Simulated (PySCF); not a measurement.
# C₃H₅BOS: core binding energies at several levels of theory, part 2 of 4

PySCF 2.14.0. Atoms count from 0. Earlier steps stand in the parts before.

## Step 5: Core holes by ΔSCF: PBE0, X2C

What the job is given:

```
{"job": {"kind": "xps", "xc": "PBE0"}, "charge": 0, "multiplicity": 1}
C     -2.635610     1.937242    -0.282303
C     -1.735750     1.155468    -0.040467
B     -0.561457     0.210289     0.234821
O     -0.785633    -0.995149     0.811373
S      1.074126     0.817751    -0.258809
C      2.163943    -0.554469     0.214216
H     -3.437955     2.621853    -0.491189
H      0.010635    -1.521738     0.933072
H      1.949309    -1.463735    -0.367321
H      3.192057    -0.243162    -0.012289
H      2.107122    -0.768267     1.292585
```

With the program's defaults for keys left out, this is: delta-SCF UKS PBE0, pcX-2 on the ionised atom, pcseg-1 elsewhere, spin-free X2C.

The program printed:

```text
ground state, core basis on atom 0 (C), 144 functions
  cycle   1  E = -616.16899021  |g| = 6.16e-01
  cycle   2  E = -616.09131461  |g| = 8.92e-01
  cycle   3  E = -616.24467020  |g| = 1.39e-01
  cycle   4  E = -616.24882180  |g| = 5.45e-02
  cycle   5  E = -616.24936220  |g| = 2.94e-02
  cycle   6  E = -616.24958311  |g| = 3.83e-03
  cycle   7  E = -616.24958819  |g| = 8.89e-04
  cycle   8  E = -616.24958759  |g| = 1.73e-04
  E(ground) = -616.24944910 Eh
hole in C 1s of atom 0
  cycle   1  E = -605.01870397  |g| = 1.51e+00
  cycle   2  E = -603.40643562  |g| = 2.06e+00
  cycle   3  E = -605.40571506  |g| = 5.13e-01
  cycle   4  E = -605.52344458  |g| = 3.15e-01
  cycle   5  E = -605.57524025  |g| = 1.72e-01
  cycle   6  E = -605.58954985  |g| = 2.97e-02
  cycle   7  E = -605.59007666  |g| = 1.18e-02
  cycle   8  E = -605.59021138  |g| = 6.63e-03
  cycle   9  E = -605.59027829  |g| = 3.99e-03
  cycle  10  E = -605.59032584  |g| = 3.46e-03
  cycle  11  E = -605.59034766  |g| = 7.04e-04
  cycle  12  E = -605.59034833  |g| = 2.11e-04
  E(ion) = -605.59019605 Eh   <S^2> = 0.8067   hole on atom = 1.000   binding energy = 290.053 eV
ground state, core basis on atom 1 (C), 144 functions
  cycle   1  E = -616.25005202  |g| = 6.08e-02
  cycle   2  E = -616.24957817  |g| = 4.80e-02
  cycle   3  E = -616.24960094  |g| = 4.69e-02
  cycle   4  E = -616.25016655  |g| = 1.09e-03
  cycle   5  E = -616.25016743  |g| = 2.59e-04
  E(ground) = -616.25003029 Eh
hole in C 1s of atom 1
  cycle   1  E = -605.03593744  |g| = 1.51e+00
  cycle   2  E = -604.18060125  |g| = 1.86e+00
  cycle   3  E = -605.47198199  |g| = 5.29e-01
  cycle   4  E = -605.56783615  |g| = 2.25e-01
  cycle   5  E = -605.59175672  |g| = 8.23e-02
  cycle   6  E = -605.59498727  |g| = 2.35e-02
  cycle   7  E = -605.59540285  |g| = 9.89e-03
  cycle   8  E = -605.59557538  |g| = 6.19e-03
  cycle   9  E = -605.59567172  |g| = 4.34e-03
  cycle  10  E = -605.59573504  |g| = 2.66e-03
  cycle  11  E = -605.59574770  |g| = 7.97e-04
  cycle  12  E = -605.59574828  |g| = 2.49e-04
  E(ion) = -605.59560171 Eh   <S^2> = 0.8092   hole on atom = 1.000   binding energy = 289.922 eV
ground state, core basis on atom 2 (B), 144 functions
  cycle   1  E = -616.24481991  |g| = 5.00e-02
  cycle   2  E = -616.24480652  |g| = 2.53e-02
  cycle   3  E = -616.24492261  |g| = 1.44e-02
  cycle   4  E = -616.24497446  |g| = 3.45e-03
  cycle   5  E = -616.24497793  |g| = 7.45e-04
  cycle   6  E = -616.24497849  |g| = 1.25e-04
  E(ground) = -616.24476614 Eh
hole in B 1s of atom 2
  cycle   1  E = -608.59262795  |g| = 1.19e+00
  cycle   2  E = -607.53674021  |g| = 1.75e+00
  cycle   3  E = -608.85914528  |g| = 5.19e-01
  cycle   4  E = -608.96131808  |g| = 3.27e-01
  cycle   5  E = -609.01078816  |g| = 8.79e-02
  cycle   6  E = -609.01433162  |g| = 3.09e-02
  cycle   7  E = -609.01487423  |g| = 1.24e-02
  cycle   8  E = -609.01495750  |g| = 3.29e-03
  cycle   9  E = -609.01497380  |g| = 2.08e-03
  cycle  10  E = -609.01498661  |g| = 9.66e-04
  cycle  11  E = -609.01499151  |g| = 3.89e-04
  E(ion) = -609.01476940 Eh   <S^2> = 0.7816   hole on atom = 1.000   binding energy = 196.738 eV
ground state, core basis on atom 3 (O), 144 functions
  cycle   1  E = -616.27472841  |g| = 9.10e-02
  cycle   2  E = -616.27456939  |g| = 3.95e-02
  cycle   3  E = -616.27450647  |g| = 4.41e-02
  cycle   4  E = -616.27484370  |g| = 2.80e-03
  cycle   5  E = -616.27484571  |g| = 9.55e-04
  cycle   6  E = -616.27484555  |g| = 1.44e-04
  E(ground) = -616.27456113 Eh
hole in O 1s of atom 3
  cycle   1  E = -595.66804117  |g| = 2.23e+00
  cycle   2  E = -595.34897106  |g| = 2.06e+00
  cycle   3  E = -596.37046892  |g| = 4.72e-01
  cycle   4  E = -596.36023969  |g| = 4.69e-01
  cycle   5  E = -596.48062250  |g| = 7.40e-02
  cycle   6  E = -596.48319431  |g| = 2.74e-02
  cycle   7  E = -596.48364582  |g| = 4.51e-03
  cycle   8  E = -596.48365837  |g| = 1.56e-03
  cycle   9  E = -596.48366049  |g| = 5.66e-04
  cycle  10  E = -596.48366058  |g| = 2.25e-04
  E(ion) = -596.48337787 Eh   <S^2> = 0.7577   hole on atom = 1.000   binding energy = 538.546 eV
ground state, core basis on atom 4 (S), 155 functions
  cycle   1  E = -616.38273663  |g| = 2.81e-01
  cycle   2  E = -616.38214153  |g| = 8.22e-02
  cycle   3  E = -616.38128644  |g| = 1.04e-01
  cycle   4  E = -616.38331756  |g| = 9.22e-03
  cycle   5  E = -616.38332804  |g| = 5.62e-03
  cycle   6  E = -616.38333532  |g| = 7.54e-04
  cycle   7  E = -616.38333662  |g| = 9.63e-05
  E(ground) = -616.38328403 Eh
hole in S 1s of atom 4
  cycle   1  E = -524.24726607  |g| = 5.13e+00
  cycle   2  E = -524.61328195  |g| = 2.09e+00
  cycle   3  E = -525.06198251  |g| = 8.86e-01
  cycle   4  E = -525.36650246  |g| = 4.18e-01
  cycle   5  E = -525.42941809  |g| = 2.20e-01
  cycle   6  E = -525.45258625  |g| = 5.44e-02
  cycle   7  E = -525.45382129  |g| = 1.79e-02
  cycle   8  E = -525.45396047  |g| = 3.84e-03
  cycle   9  E = -525.45396774  |g| = 6.99e-04
  cycle  10  E = -525.45396746  |g| = 2.94e-04
  E(ion) = -525.45387030 Eh   <S^2> = 0.7516   hole on atom = 1.000   binding energy = 2474.315 eV
hole in S 2p of atom 4
  cycle   1  E = -609.73087250  |g| = 1.51e+00
  cycle   2  E = -609.69942367  |g| = 1.19e+00
  cycle   3  E = -610.10251067  |g| = 3.41e-01
  cycle   4  E = -610.14223264  |g| = 2.02e-01
  cycle   5  E = -610.15954510  |g| = 7.45e-02
  cycle   6  E = -610.16209389  |g| = 2.52e-02
  cycle   7  E = -610.16236961  |g| = 3.83e-03
  cycle   8  E = -610.16237729  |g| = 8.84e-04
  cycle   9  E = -610.16237849  |g| = 4.24e-04
  E(ion) = -610.16230607 Eh   <S^2> = 0.7535   hole on atom = 1.001   binding energy = 169.281 eV
  2p3/2 = 168.771 eV   2p1/2 = 169.993 eV
ground state, core basis on atom 5 (C), 144 functions
  cycle   1  E = -616.24666100  |g| = 5.81e-02
  cycle   2  E = -616.24665189  |g| = 1.54e-02
  cycle   3  E = -616.24663886  |g| = 1.67e-02
  cycle   4  E = -616.24671207  |g| = 3.16e-03
  cycle   5  E = -616.24671449  |g| = 6.95e-04
  cycle   6  E = -616.24671499  |g| = 9.27e-05
  E(ground) = -616.24656754 Eh
hole in C 1s of atom 5
  cycle   1  E = -604.97868264  |g| = 1.51e+00
  cycle   2  E = -604.06655913  |g| = 1.89e+00
  cycle   3  E = -605.44545009  |g| = 4.00e-01
  cycle   4  E = -605.51107298  |g| = 2.25e-01
  cycle   5  E = -605.53297317  |g| = 1.32e-01
  cycle   6  E = -605.54179483  |g| = 3.07e-02
  cycle   7  E = -605.54227775  |g| = 6.63e-03
  cycle   8  E = -605.54230011  |g| = 3.76e-03
  cycle   9  E = -605.54230877  |g| = 1.24e-03
  cycle  10  E = -605.54230957  |g| = 5.05e-04
  cycle  11  E = -605.54231052  |g| = 1.39e-04
  E(ion) = -605.54214001 Eh   <S^2> = 0.7660   hole on atom = 1.000   binding energy = 291.282 eV
```

It took 51 s on 1 thread of Arm Neoverse V1, shared host; peak memory 0.61 GiB.

Binding energies by hole, beside the orbital energy of the ground state; the difference holds orbital relaxation and, for a density functional, its self-interaction error:

```
     hole  stands for                environment  ΔSCF (eV; 2p as the shell's mean)  −ε (eV)   ⟨S²⟩
C1s on C0          C0     terminal alkyne carbon                             290.05    278.6  0.807
C1s on C1          C1              alkyne carbon                             289.92    278.2  0.809
B1s on B2          B2    boron bonded to C, O, S                             196.74    186.1  0.782
O1s on O3          O3      oxygen bonded to B, H                             538.55    523.9  0.758
S1s on S4          S4      sulfur bonded to C, B                            2474.32   2429.8  0.752
S2p on S4          S4      sulfur bonded to C, B                             169.18    161.5  0.754
C1s on C5          C5  methyl carbon bonded to S                             291.28    279.6  0.766
```

With the spin-orbit splitting: S4 2p3/2 168.77, 2p1/2 169.99 eV. The table gives each 2p level as the mean over the whole 2p shell (two parts 2p3/2, one part 2p1/2), which differs a little from the single hole in the log.

## Step 6: Core-electron binding energies: PBE, X2C

Same as in step 5 but for these lines:

```diff
@@ -1,2 +1,2 @@
-{"job": {"kind": "xps", "xc": "PBE0"}, "charge": 0, "multiplicity": 1}
+{"job": {"kind": "xps", "xc": "PBE"}, "charge": 0, "multiplicity": 1}
 C     -2.635610     1.937242    -0.282303
```

With the program's defaults for keys left out, this is: delta-SCF UKS PBE, pcX-2 on the ionised atom, pcseg-1 elsewhere, spin-free X2C.

The program printed:

```text
ground state, core basis on atom 0 (C), 144 functions
  cycle   1  E = -616.08560622  |g| = 7.51e-01
  cycle   2  E = -615.69124867  |g| = 1.55e+00
  cycle   3  E = -616.17945667  |g| = 3.30e-01
  cycle   4  E = -616.20408823  |g| = 1.42e-01
  cycle   5  E = -616.20713919  |g| = 9.17e-02
  cycle   6  E = -616.20929389  |g| = 1.39e-02
  cycle   7  E = -616.20934479  |g| = 4.12e-03
  cycle   8  E = -616.20934947  |g| = 1.36e-03
  cycle   9  E = -616.20934919  |g| = 2.99e-04
  E(ground) = -616.20917424 Eh
hole in C 1s of atom 0
  cycle   1  E = -604.99510870  |g| = 1.52e+00
  cycle   2  E = -600.26912903  |g| = 2.73e+00
  cycle   3  E = -604.92450401  |g| = 9.59e-01
  cycle   4  E = -605.28331023  |g| = 7.68e-01
  cycle   5  E = -605.49416485  |g| = 3.90e-01
  cycle   6  E = -605.56568093  |g| = 7.28e-02
  cycle   7  E = -605.56801685  |g| = 3.64e-02
  cycle   8  E = -605.56870922  |g| = 2.65e-02
  cycle   9  E = -605.56906860  |g| = 1.09e-02
  cycle  10  E = -605.56913147  |g| = 2.30e-03
  cycle  11  E = -605.56913604  |g| = 8.29e-04
  cycle  12  E = -605.56913812  |g| = 5.16e-04
  cycle  13  E = -605.56913894  |g| = 2.98e-04
  E(ion) = -605.56893876 Eh   <S^2> = 0.7838   hole on atom = 1.000   binding energy = 289.536 eV
ground state, core basis on atom 1 (C), 144 functions
  cycle   1  E = -616.20958475  |g| = 7.59e-02
  cycle   2  E = -616.20770343  |g| = 8.89e-02
  cycle   3  E = -616.20766940  |g| = 8.89e-02
  cycle   4  E = -616.20975079  |g| = 7.35e-03
  cycle   5  E = -616.20976972  |g| = 1.20e-03
  cycle   6  E = -616.20976715  |g| = 4.59e-04
  E(ground) = -616.20959368 Eh
hole in C 1s of atom 1
  cycle   1  E = -605.01030022  |g| = 1.52e+00
  cycle   2  E = -600.42977018  |g| = 2.87e+00
  cycle   3  E = -604.78296005  |g| = 1.00e+00
  cycle   4  E = -605.23083150  |g| = 8.53e-01
  cycle   5  E = -605.51705848  |g| = 3.31e-01
  cycle   6  E = -605.56164292  |g| = 1.35e-01
  cycle   7  E = -605.56951626  |g| = 6.64e-02
  cycle   8  E = -605.57223994  |g| = 2.53e-02
  cycle   9  E = -605.57248409  |g| = 8.90e-03
  cycle  10  E = -605.57254026  |g| = 1.95e-03
  cycle  11  E = -605.57254620  |g| = 1.24e-03
  cycle  12  E = -605.57255035  |g| = 9.23e-04
  cycle  13  E = -605.57254982  |g| = 3.11e-04
  E(ion) = -605.57236167 Eh   <S^2> = 0.7829   hole on atom = 1.000   binding energy = 289.454 eV
ground state, core basis on atom 2 (B), 144 functions
  cycle   1  E = -616.20415055  |g| = 6.03e-02
  cycle   2  E = -616.20387261  |g| = 3.92e-02
  cycle   3  E = -616.20404978  |g| = 3.03e-02
  cycle   4  E = -616.20429723  |g| = 1.09e-02
  cycle   5  E = -616.20432593  |g| = 2.91e-03
  cycle   6  E = -616.20433077  |g| = 4.28e-04
  E(ground) = -616.20406825 Eh
hole in B 1s of atom 2
  cycle   1  E = -608.57015079  |g| = 1.20e+00
  cycle   2  E = -606.49269651  |g| = 2.24e+00
  cycle   3  E = -608.66820712  |g| = 7.49e-01
  cycle   4  E = -608.80782842  |g| = 6.07e-01
  cycle   5  E = -608.96460635  |g| = 2.25e-01
  cycle   6  E = -608.98623049  |g| = 1.40e-01
  cycle   7  E = -608.99798950  |g| = 4.10e-02
  cycle   8  E = -608.99861036  |g| = 1.51e-02
  cycle   9  E = -608.99875565  |g| = 3.92e-03
  cycle  10  E = -608.99876390  |g| = 6.85e-04
  cycle  11  E = -608.99876486  |g| = 4.59e-04
  E(ion) = -608.99848522 Eh   <S^2> = 0.7748   hole on atom = 1.000   binding energy = 196.074 eV
ground state, core basis on atom 3 (O), 144 functions
  cycle   1  E = -616.23403002  |g| = 1.14e-01
  cycle   2  E = -616.23320589  |g| = 7.31e-02
  cycle   3  E = -616.23246032  |g| = 9.53e-02
  cycle   4  E = -616.23412685  |g| = 1.80e-02
  cycle   5  E = -616.23421141  |g| = 1.61e-03
  cycle   6  E = -616.23421037  |g| = 6.16e-04
  cycle   7  E = -616.23421176  |g| = 1.33e-04
  E(ground) = -616.23384688 Eh
hole in O 1s of atom 3
  cycle   1  E = -595.63725258  |g| = 2.25e+00
  cycle   2  E = -592.60298524  |g| = 2.99e+00
  cycle   3  E = -595.82710341  |g| = 9.99e-01
  cycle   4  E = -596.01122261  |g| = 8.72e-01
  cycle   5  E = -596.33949313  |g| = 4.53e-01
  cycle   6  E = -596.44085656  |g| = 1.57e-01
  cycle   7  E = -596.45323187  |g| = 6.46e-02
  cycle   8  E = -596.45599838  |g| = 2.02e-02
  cycle   9  E = -596.45623739  |g| = 6.34e-03
  cycle  10  E = -596.45625996  |g| = 1.84e-03
  cycle  11  E = -596.45626198  |g| = 4.76e-04
  E(ion) = -596.45589419 Eh   <S^2> = 0.7562   hole on atom = 1.000   binding energy = 538.186 eV
ground state, core basis on atom 4 (S), 155 functions
  cycle   1  E = -616.34325042  |g| = 3.56e-01
  cycle   2  E = -616.34155382  |g| = 1.15e-01
  cycle   3  E = -616.33523653  |g| = 2.07e-01
  cycle   4  E = -616.34375489  |g| = 2.85e-02
  cycle   5  E = -616.34385959  |g| = 1.94e-02
  cycle   6  E = -616.34395218  |g| = 3.41e-03
  cycle   7  E = -616.34395624  |g| = 5.58e-04
  cycle   8  E = -616.34395445  |g| = 1.97e-04
  E(ground) = -616.34388260 Eh
hole in S 1s of atom 4
  cycle   1  E = -524.24931035  |g| = 5.17e+00
  cycle   2  E = -522.08630754  |g| = 2.95e+00
  cycle   3  E = -508.34283083  |g| = 3.69e+00
  cycle   4  E = -525.33112172  |g| = 4.65e-01
  cycle   5  E = -524.76589880  |g| = 1.13e+00
  cycle   6  E = -525.45151709  |g| = 1.47e-01
  cycle   7  E = -525.45989139  |g| = 9.41e-02
  cycle   8  E = -525.46465123  |g| = 3.62e-02
  cycle   9  E = -525.46508503  |g| = 1.83e-02
  cycle  10  E = -525.46523069  |g| = 4.96e-03
  cycle  11  E = -525.46524147  |g| = 7.34e-04
  cycle  12  E = -525.46524144  |g| = 2.74e-04
  E(ion) = -525.46511461 Eh   <S^2> = 0.7512   hole on atom = 1.000   binding energy = 2472.937 eV
hole in S 2p of atom 4
  cycle   1  E = -609.70275901  |g| = 1.53e+00
  cycle   2  E = -607.41150801  |g| = 2.08e+00
  cycle   3  E = -607.83976752  |g| = 1.78e+00
  cycle   4  E = -610.07660802  |g| = 3.12e-01
  cycle   5  E = -610.12517246  |g| = 1.41e-01
  cycle   6  E = -610.12946227  |g| = 1.28e-01
  cycle   7  E = -610.13390058  |g| = 8.00e-02
  cycle   8  E = -610.13717200  |g| = 2.49e-02
  cycle   9  E = -610.13743702  |g| = 8.82e-03
  cycle  10  E = -610.13747197  |g| = 1.60e-03
  cycle  11  E = -610.13747297  |g| = 3.94e-04
  E(ion) = -610.13737651 Eh   <S^2> = 0.7520   hole on atom = 1.001   binding energy = 168.888 eV
  2p3/2 = 168.349 eV   2p1/2 = 169.585 eV
ground state, core basis on atom 5 (C), 144 functions
  cycle   1  E = -616.20640131  |g| = 7.24e-02
  cycle   2  E = -616.20628567  |g| = 2.56e-02
  cycle   3  E = -616.20606363  |g| = 3.83e-02
  cycle   4  E = -616.20645100  |g| = 7.94e-03
  cycle   5  E = -616.20646600  |g| = 2.37e-03
  cycle   6  E = -616.20646844  |g| = 6.49e-04
  cycle   7  E = -616.20646883  |g| = 1.70e-04
  E(ground) = -616.20628484 Eh
hole in C 1s of atom 5
  cycle   1  E = -604.95232522  |g| = 1.52e+00
  cycle   2  E = -598.69002908  |g| = 3.02e+00
  cycle   3  E = -600.46246214  |g| = 2.46e+00
  cycle   4  E = -605.43826406  |g| = 3.51e-01
  cycle   5  E = -605.31791831  |g| = 5.83e-01
  cycle   6  E = -605.47477081  |g| = 2.75e-01
  cycle   7  E = -605.51719155  |g| = 3.04e-02
  cycle   8  E = -605.51739441  |g| = 2.73e-02
  cycle   9  E = -605.51769422  |g| = 4.32e-03
  cycle  10  E = -605.51770270  |g| = 1.49e-03
  cycle  11  E = -605.51770365  |g| = 4.80e-04
  E(ion) = -605.51749238 Eh   <S^2> = 0.7627   hole on atom = 1.000   binding energy = 290.857 eV
```

Wall time 27 s (1 thread of Arm Neoverse V1, shared host); peak memory 0.61 GiB.

The holes in one table. −ε is the ground-state orbital energy:

```
     hole  stands for                environment  ΔSCF (eV; 2p as the shell's mean)  −ε (eV)   ⟨S²⟩
C1s on C0          C0     terminal alkyne carbon                             289.54    269.3  0.784
C1s on C1          C1              alkyne carbon                             289.45    268.9  0.783
B1s on B2          B2    boron bonded to C, O, S                             196.07    178.4  0.775
O1s on O3          O3      oxygen bonded to B, H                             538.19    511.5  0.756
S1s on S4          S4      sulfur bonded to C, B                            2472.94   2403.0  0.751
S2p on S4          S4      sulfur bonded to C, B                             168.76    154.8  0.752
C1s on C5          C5  methyl carbon bonded to S                             290.86    270.4  0.763
```

With the spin-orbit splitting: S4 2p3/2 168.35, 2p1/2 169.59 eV. The table gives each 2p level as the mean over the whole 2p shell (two parts 2p3/2, one part 2p1/2), which differs a little from the single hole in the log.

[end of part 2 of 4]
